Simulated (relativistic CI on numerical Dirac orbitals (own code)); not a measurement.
# Dy⁴⁺: one ion under different settings

Aim: see what numerical and physical settings do to the SCF, the total energy and the lowest levels of Dy⁴⁺.

Program: relativistic CI on numerical Dirac orbitals (own code) version 3. Level of theory: Dirac-Coulomb-Breit CI, KLI orbitals optimised for each configuration, model QED (radiative potential, 1s self-energy scaled to tabulated hydrogen-like ionisation energies), numerical settings as typed. These are calculated values, not measurements, unless marked.

## (1) Starting point

- ion: Dy⁴⁺ (Dy V)
- nuclear charge: 66
- electrons: 62
- isotope: A = 164

## (2) The usual input

Input settings:

```ini
atom Dy  Z=66  charge=4  electrons=62
nucleus A=164  rms_radius_fm=5.2218
hamiltonian dirac-coulomb  breit=on  qed=on  c_scale=1
orbitals kli  potential=per-configuration
slater_scale 1
correlation none
mixing on
grid step=0.0125 r_max=40.2
scf mixing=0.4 start=green max_iterations=150 tolerance=2e-08 node_fill=0.05
configurations
  [Xe] 4f8
end
```

The run is started by

```
> python run_levels.py task.json out
```

The settings of every run stand in task.json; they run in order.

From the run's result record (rounded, not every field):

```text
{
  "status": "converged",
  "levels [i, E_cm, J2, conf, term, w_term, w_jj]": [
    [0, 0, 12, "4f8", "7F", 0.959, 0.3691],
    [1, 2449.0636, 10, "4f8", "7F", 0.9714, 0.4347],
    [2, 3976.5751, 8, "4f8", "7F", 0.9559, 0.409],
    [3, 5160.1705, 6, "4f8", "7F", 0.9524, 0.3699],
    [4, 5995.7486, 4, "4f8", "7F", 0.9485, 0.4448],
    [5, 6546.9537, 2, "4f8", "7F", 0.9472, 0.464],
    [6, 6817.0276, 0, "4f8", "7F", 0.9463, 0.4482],
    [7, 24550.361, 8, "4f8", "5D", 0.9229, 0.3244],
    [8, 31180.363, 20, "4f8", "5L", 0.9395, 0.4377],
    [9, 31528.259, 6, "4f8", "5D", 0.9186, 0.4734],
    [10, 32396.653, 12, "4f8", "5G", 0.6443, 0.4195],
    [11, 32986.654, 18, "4f8", "5L", 0.9541, 0.5791],
    [12, 33916.856, 10, "4f8", "5G", 0.7092, 0.4986],
    [13, 34000.616, 16, "4f8", "5L", 0.9341, 0.4574],
    "... 16 more rows left out ..."
  ],
  "total_energy [Ha]": -12139.757605,
  "n_levels_all": 295,
  "overlap": 1.61517e-11,
  "scf_iterations": [14],
  "orbital_energies [Ha]": {"1s": -1969.96, "2s": -329.877, "2p1/2": -313.753, "2p3/2": -284.428, "3s": -75.4143, "3p1/2": -68.406, "3p3/2": -62.3059, "3d3/2": -50.2972, "3d5/2": -48.9671, "4s": -16.9017, "4p1/2": -14.1309, "4p3/2": -12.7686, "4d3/2": -8.20299, "4d5/2": -7.95448, "5s": -3.90881, "5p1/2": -3.10994, "5p3/2": -2.90407, "4f5/2": -2.48262, "4f7/2": -2.44548},
  "configurations [conf, odd, states, E_av_Ha, breit_Ha, qed_Ha]": [
    ["4f8", 0, 3003, -12158.6432, 11.54, 7.749]
  ],
  "scf_steps of the first configuration [iteration, E_Ha, residual, outer_eigenvalue_Ha]": [
    [1, -12115.6775, 3.13, -4.92],
    [2, -12154.99811, 0.94, -3.37],
    [3, -12158.27839, 0.244, -2.952],
    [4, -12158.55229, 0.165, -2.943],
    [5, -12158.64489, 0.00966, -2.89],
    [6, -12158.64549, 0.0123, -2.897],
    [7, -12158.64301, 0.00135, -2.903],
    [8, -12158.64293, 0.00169, -2.903],
    [9, -12158.6432, 3.62e-05, -2.904],
    [10, -12158.6432, 1.25e-05, -2.904],
    [11, -12158.6432, 1.01e-06, -2.904],
    [12, -12158.6432, 5.42e-08, -2.904],
    [13, -12158.6432, 2.21e-08, -2.904],
    [14, -12158.6432, 1.4e-09, -2.904]
  ]
}
```

Run time: 0.28 s. Hardware: 1 thread, shared host.

## (3) Nuclear radius 5.744

Changes to the settings of step 2:

```diff
@@ -1,3 +1,3 @@
 atom Dy  Z=66  charge=4  electrons=62
-nucleus A=164  rms_radius_fm=5.2218
+nucleus A=164  rms_radius_fm=5.7440
 hamiltonian dirac-coulomb  breit=on  qed=on  c_scale=1
```

From the record:

```text
{
  "status": "converged",
  "levels [i, E_cm, J2, conf, term, w_term]": [
    [0, 0, 12, "4f8", "7F", 0.959],
    [1, 2449.0851, 10, "4f8", "7F", 0.9714],
    [2, 3976.6074, 8, "4f8", "7F", 0.9559],
    [3, 5160.2124, 6, "4f8", "7F", 0.9524],
    [4, 5995.797, 4, "4f8", "7F", 0.9485],
    [5, 6547.0066, 2, "4f8", "7F", 0.9472],
    [6, 6817.0827, 0, "4f8", "7F", 0.9463],
    [7, 24550.454, 8, "4f8", "5D", 0.9229],
    "... 22 more rows left out ..."
  ],
  "total_energy [Ha]": -12139.565876,
  "n_levels_all": 295,
  "overlap": 1.61529e-11,
  "scf_iterations": [14],
  "orbital_energies [Ha]": {"1s": -1969.88, "2s": -329.866, "2p1/2": -313.753, "2p3/2": -284.428, "3s": -75.4121, "3p1/2": -68.406, "3p3/2": -62.306, "3d3/2": -50.2973, "3d5/2": -48.9672, "4s": -16.9012, "4p1/2": -14.1309, "4p3/2": -12.7687, "4d3/2": -8.20302, "4d5/2": -7.95451, "5s": -3.90872, "5p1/2": -3.10994, "5p3/2": -2.90407, "4f5/2": -2.48264, "4f7/2": -2.4455},
  "configurations [conf, odd, states, E_av_Ha, breit_Ha, qed_Ha]": [
    ["4f8", 0, 3003, -12158.44756, 11.54, 7.746]
  ],
  "scf_steps of the first configuration [iteration, E_Ha, residual, outer_eigenvalue_Ha]": [
    [1, -12115.4828, 3.13, -4.92],
    [2, -12154.80257, 0.94, -3.37],
    [3, -12158.08276, 0.244, -2.952],
    [4, -12158.35665, 0.165, -2.943],
    [5, -12158.44925, 0.00966, -2.89],
    [6, -12158.44985, 0.0123, -2.897],
    [7, -12158.44736, 0.00135, -2.903],
    [8, -12158.44728, 0.00169, -2.903],
    [9, -12158.44756, 3.61e-05, -2.904],
    [10, -12158.44756, 1.25e-05, -2.904],
    [11, -12158.44756, 1.01e-06, -2.904],
    [12, -12158.44756, 5.41e-08, -2.904],
    [13, -12158.44756, 2.21e-08, -2.904],
    [14, -12158.44756, 1.43e-09, -2.904]
  ]
}
```

Run time: 0.26 s. Hardware: 1 thread, shared host.

The changed nuclear radius is not that of the isotope named.

## (4) QED terms off, iteration limit 30, tolerance 1e-06

Input settings:

```ini
atom Dy  Z=66  charge=4  electrons=62
nucleus A=164  rms_radius_fm=5.2218
hamiltonian dirac-coulomb  breit=on  qed=off  c_scale=1
orbitals kli  potential=per-configuration
slater_scale 1
correlation none
mixing on
grid step=0.0125 r_max=40.2
scf mixing=0.4 start=green max_iterations=30 tolerance=1e-06 node_fill=0.05
configurations
  [Xe] 4f8
end
```

From the record:

```text
{
  "status": "converged",
  "levels [i, E_cm, J2, conf, term, w_term]": [
    [0, 0, 12, "4f8", "7F", 0.9594],
    [1, 2436.4924, 10, "4f8", "7F", 0.9716],
    [2, 3959.1713, 8, "4f8", "7F", 0.9564],
    [3, 5137.8552, 6, "4f8", "7F", 0.9528],
    [4, 5970.2379, 4, "4f8", "7F", 0.949],
    [5, 6519.1283, 2, "4f8", "7F", 0.9476],
    [6, 6788.1093, 0, "4f8", "7F", 0.9467],
    [7, 24557.706, 8, "4f8", "5D", 0.9236],
    "... 22 more rows left out ..."
  ],
  "total_energy [Ha]": -12147.506956,
  "n_levels_all": 295,
  "overlap": 1.6152e-11,
  "scf_iterations": [12],
  "orbital_energies [Ha]": {"1s": -1969.96, "2s": -329.877, "2p1/2": -313.753, "2p3/2": -284.428, "3s": -75.4143, "3p1/2": -68.406, "3p3/2": -62.3059, "3d3/2": -50.2972, "3d5/2": -48.9671, "4s": -16.9017, "4p1/2": -14.1309, "4p3/2": -12.7686, "4d3/2": -8.20299, "4d5/2": -7.95448, "5s": -3.90881, "5p1/2": -3.10994, "5p3/2": -2.90407, "4f5/2": -2.48262, "4f7/2": -2.44548},
  "configurations [conf, odd, states, E_av_Ha, breit_Ha, qed_Ha]": [
    ["4f8", 0, 3003, -12158.6432, 11.54, 0]
  ],
  "scf_steps of the first configuration [iteration, E_Ha, residual, outer_eigenvalue_Ha]": [
    [1, -12115.6775, 3.13, -4.92],
    [2, -12154.99811, 0.94, -3.37],
    [3, -12158.27839, 0.244, -2.952],
    [4, -12158.55229, 0.165, -2.943],
    [5, -12158.64489, 0.00966, -2.89],
    [6, -12158.64549, 0.0123, -2.897],
    [7, -12158.64301, 0.00135, -2.903],
    [8, -12158.64293, 0.00169, -2.903],
    [9, -12158.6432, 3.62e-05, -2.904],
    [10, -12158.6432, 1.25e-05, -2.904],
    [11, -12158.6432, 1.01e-06, -2.904],
    [12, -12158.6432, 5.42e-08, -2.904]
  ]
}
```

Wall time 0.21 s (1 thread, shared host).

## (5) Iteration limit 20, node fill 0

Input settings:

```ini
atom Dy  Z=66  charge=4  electrons=62
nucleus A=164  rms_radius_fm=5.2218
hamiltonian dirac-coulomb  breit=on  qed=on  c_scale=1
orbitals kli  potential=per-configuration
slater_scale 1
correlation none
mixing on
grid step=0.0125 r_max=40.2
scf mixing=0.4 start=green max_iterations=20 tolerance=2e-08 node_fill=0
configurations
  [Xe] 4f8
end
```

From the record:

```text
{
  "status": "converged",
  "levels [i, E_cm, J2, conf, term, w_term]": [
    [0, 0, 12, "4f8", "7F", 0.9605],
    [1, 2408.5079, 10, "4f8", "7F", 0.9724],
    [2, 3922.9805, 8, "4f8", "7F", 0.9578],
    [3, 5091.9207, 6, "4f8", "7F", 0.9541],
    [4, 5918.2603, 4, "4f8", "7F", 0.9503],
    [5, 6462.5703, 2, "4f8", "7F", 0.9489],
    [6, 6729.4317, 0, "4f8", "7F", 0.948],
    [7, 24684.369, 8, "4f8", "5D", 0.9258],
    "... 22 more rows left out ..."
  ],
  "total_energy [Ha]": -12139.752245,
  "n_levels_all": 295,
  "overlap": 1.63811e-11,
  "scf_iterations": [15],
  "orbital_energies [Ha]": {"1s": -1970.5, "2s": -330.129, "2p1/2": -314.033, "2p3/2": -284.691, "3s": -75.5235, "3p1/2": -68.5217, "3p3/2": -62.4152, "3d3/2": -50.4159, "3d5/2": -49.0832, "4s": -16.9325, "4p1/2": -14.1629, "4p3/2": -12.7985, "4d3/2": -8.23335, "4d5/2": -7.9841, "5s": -3.92311, "5p1/2": -3.12325, "5p3/2": -2.91641, "4f5/2": -2.5065, "4f7/2": -2.46902},
  "configurations [conf, odd, states, E_av_Ha, breit_Ha, qed_Ha]": [
    ["4f8", 0, 3003, -12158.64455, 11.54, 7.75]
  ],
  "scf_steps of the first configuration [iteration, E_Ha, residual, outer_eigenvalue_Ha]": [
    [1, -12115.6775, 3.11, -4.92],
    [2, -12154.86596, 0.944, -3.377],
    [3, -12158.23326, 0.242, -2.813],
    [4, -12158.53794, 0.168, -2.875],
    [5, -12158.54082, 0.135, -2.858],
    [6, -12158.6394, 0.039, -2.89],
    [7, -12158.64456, 0.0067, -2.905],
    [8, -12158.64449, 0.00524, -2.909],
    [9, -12158.64452, 0.00054, -2.916],
    [10, -12158.64453, 0.000295, -2.916],
    [11, -12158.64454, 0.000141, -2.916],
    [12, -12158.64455, 2.07e-06, -2.916],
    [13, -12158.64455, 1.61e-07, -2.916],
    [14, -12158.64455, 5.52e-08, -2.916],
    [15, -12158.64455, 1.81e-08, -2.916]
  ]
}
```

Wall time 0.3 s (1 thread, shared host).

## (6) Speed-of-light factor 1.25, Slater scale 0.5

Input settings:

```ini
atom Dy  Z=66  charge=4  electrons=62
nucleus A=164  rms_radius_fm=5.2218
hamiltonian dirac-coulomb  breit=on  qed=on  c_scale=1.25
orbitals kli  potential=per-configuration
slater_scale 0.5
correlation none
mixing on
grid step=0.0125 r_max=40.2
scf mixing=0.4 start=green max_iterations=150 tolerance=2e-08 node_fill=0.05
configurations
  [Xe] 4f8
end
```

From the record:

```text
{
  "status": "converged",
  "levels [i, E_cm, J2, conf, term, w_term]": [
    [0, 0, 12, "4f8", "7F", 0.9344],
    [1, 1692.3995, 10, "4f8", "7F", 0.9541],
    [2, 2610.7891, 8, "4f8", "7F", 0.9186],
    [3, 3399.7621, 6, "4f8", "7F", 0.9212],
    [4, 3937.9878, 4, "4f8", "7F", 0.9166],
    [5, 4307.4506, 2, "4f8", "7F", 0.9178],
    [6, 4485.0036, 0, "4f8", "7F", 0.9173],
    [7, 12361.999, 8, "4f8", "5D", 0.8692],
    "... 22 more rows left out ..."
  ],
  "total_energy [Ha]": -11943.142539,
  "n_levels_all": 295,
  "overlap": 1.80769e-11,
  "scf_iterations": [16],
  "orbital_energies [Ha]": {"1s": -1921.6, "2s": -317.26, "2p1/2": -302.004, "2p3/2": -284.281, "3s": -72.4652, "3p1/2": -65.7602, "3p3/2": -62.0879, "3d3/2": -50.2226, "3d5/2": -49.3733, "4s": -16.2076, "4p1/2": -13.5497, "4p3/2": -12.7327, "4d3/2": -8.20873, "4d5/2": -8.0502, "5s": -3.80126, "5p1/2": -3.03824, "5p3/2": -2.91513, "4f5/2": -2.55615, "4f7/2": -2.53161},
  "configurations [conf, odd, states, E_av_Ha, breit_Ha, qed_Ha]": [
    ["4f8", 0, 3003, -11956.43306, 7.199, 6.3]
  ],
  "scf_steps of the first configuration [iteration, E_Ha, residual, outer_eigenvalue_Ha]": [
    [1, -11918.07477, 3.02, -4.848],
    [2, -11953.24117, 0.867, -3.359],
    [3, -11956.0684, 0.231, -2.805],
    [4, -11956.32974, 0.154, -2.857],
    [5, -11956.31949, 0.134, -2.847],
    [6, -11956.4245, 0.0347, -2.89],
    [7, -11956.43228, 0.00875, -2.902],
    [8, -11956.43248, 0.00574, -2.908],
    [9, -11956.433, 0.000315, -2.915],
    [10, -11956.43302, 0.000227, -2.915],
    [11, -11956.43306, 3.79e-05, -2.915],
    [12, -11956.43306, 5.2e-06, -2.915],
    [13, -11956.43306, 2.76e-07, -2.915],
    [14, -11956.43306, 1.2e-07, -2.915],
    [15, -11956.43306, 6.44e-08, -2.915],
    [16, -11956.43306, 2.43e-09, -2.915]
  ]
}
```

It took 0.22 s on 1 thread, shared host.

With a scaled speed of light this is not the real ion; the QED potentials keep the true α and change only through the orbitals.

## (7) Comparison

| setting | total energy less usual (Ha) | largest shift of a level among the lowest eight of both runs, same label and place (cm⁻¹) | SCF iterations | time | lowest level | kind of change |
| --- | --- | --- | --- | --- | --- | --- |
| usual | 0 | 0 | 14 | 0.28 s | 4f8 7F6 | - |
| nuclear radius 5.744 | 0.192 | 0.0936 | 14 | 0.26 s | 4f8 7F6 | unphysical constant |
| QED terms off, iteration limit 30, tolerance 1e-06 | -7.75 | 28.9 | 12 | 0.21 s | 4f8 7F6 | model term |
| iteration limit 20, node fill 0 | 0.00536 | 134 | 15 | 0.3 s | 4f8 7F6 | numerical |
| speed-of-light factor 1.25, Slater scale 0.5 | 197 | 12200 | 16 | 0.22 s | 4f8 7F6 | unphysical constant |

## (8) Results

```
                    quantity           value
lowest level, usual settings         4f8 7F6
                total energy  -12139.7576 Ha
            first excitation     2449.1 cm⁻¹
```

Among the runs whose levels can be followed, they move most under «speed-of-light factor 1.25, Slater scale 0.5» (unphysical constant), by up to 12200 cm⁻¹. Only the listed configurations are in the model.
